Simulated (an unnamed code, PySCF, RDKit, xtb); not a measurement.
**C5H4ClFO: ranking a sample of isomers**

Which of a sample of isomers of C5H4ClFO is the most stable in the gas at 298.15 K, and what are its properties? The sample is small against all isomers, and the most stable one of this formula need not be in it.

The funnel: GFN2-xTB relaxations, single points with a density functional, relaxations at PBE0-D3(BJ)/def2-SVP, harmonic vibrations (at GFN2-xTB), and a last energy at a higher level. All values are calculated.

## Step 1: Possible bonding patterns

Isomers were taken from a list of plausible structures; this is a sample, not all of them. That gives 14 candidates.

```
label                          SMILES     spin
 c075              C=C(C=O)/C(Cl)=C/F  singlet
 c126                 FC1=COC(Cl)=CC1  singlet
 c196       C#C[C@@H](C=O)[C@@H](F)Cl  singlet
 c234              C=C/C(C=O)=C(\F)Cl  singlet
 c255  O=C1C[C@@]2(F)[C@H](Cl)[C@H]12  singlet
 c329                 FC1=COC=C(Cl)C1  singlet
 c398             C=C1OC=C1[C@H](F)Cl  singlet
 c735                   Cc1occ(F)c1Cl  singlet
 c787              C=C/C=C(/Cl)C(=O)F  singlet
 c852             O=C1C[C@H](Cl)C=C1F  singlet
 c877              F[C@@H]1C=COC=C1Cl  singlet
 c906              C=C1OC=C[C@]1(F)Cl  singlet
 c919               C#C/C(OC)=C(/F)Cl  singlet
 c937              C=C(F)/C=C(/Cl)C=O  singlet
```

Candidates are built by distance geometry, with a force field where one applies, in up to four conformers (letters a to d).

**Question.** With final energies at CCSD(T)/def2-SVP + MP2/def2-TZVPP - MP2/def2-SVP, which structure will this search put lowest in free energy, and by what margin?

| quantity | value |
| --- | --- |
| lowest structure found | O=C1C[C@H](Cl)C=C1F, singlet |
| next finalist | C=C/C=C(/Cl)C(=O)F, singlet, 2.5 kcal/mol higher in G |
| share at equilibrium, among the finalists | 98.6 % |
| dipole moment (PBE0/def2-SVPD) | 2.95 D |
| HOMO energy (PBE0/def2-SVPD) | -7.96 eV |
| LUMO energy (PBE0/def2-SVPD) | -2.22 eV |
| HOMO–LUMO gap (PBE0/def2-SVPD) | 5.74 eV |
| lowest excitation (TD-PBE0/def2-SVPD) | 3.81 eV (f = 0.000) |
| strongest of the states computed, same level | 6.05 eV (f = 0.160) |
| lowest triplet excitation, same level, Tamm-Dancoff | 3.31 eV |
| vertical ionisation energy | 9.93 eV |
| vertical electron affinity | 0.35 eV |
| vertical triplet less singlet | +3.30 eV |

The lowest structure found is `O=C1C[C@H](Cl)C=C1F`. The margin of 2.5 kcal/mol over the next finalist is beyond the usual error of the last level; it says nothing of structures that weren't ranked. r2SCAN-D4/def2-SVP, PBE0-D3(BJ)/def2-SVP, HF/def2-SVP and MP2/def2-SVP already put its bonding pattern lowest among the structures in one piece; GFN2-xTB and HF/STO-3G favour the singlet Cc1occ(F)c1Cl. Lowest found is not proven lowest: the search is finite, and each finalist counts with one conformer. Only 14 drawn patterns were tried, so whole families of isomers are missing, and the result ranks this sample alone. The lowest isomer need not be the one that is made and kept in a bottle, which depends on barriers.
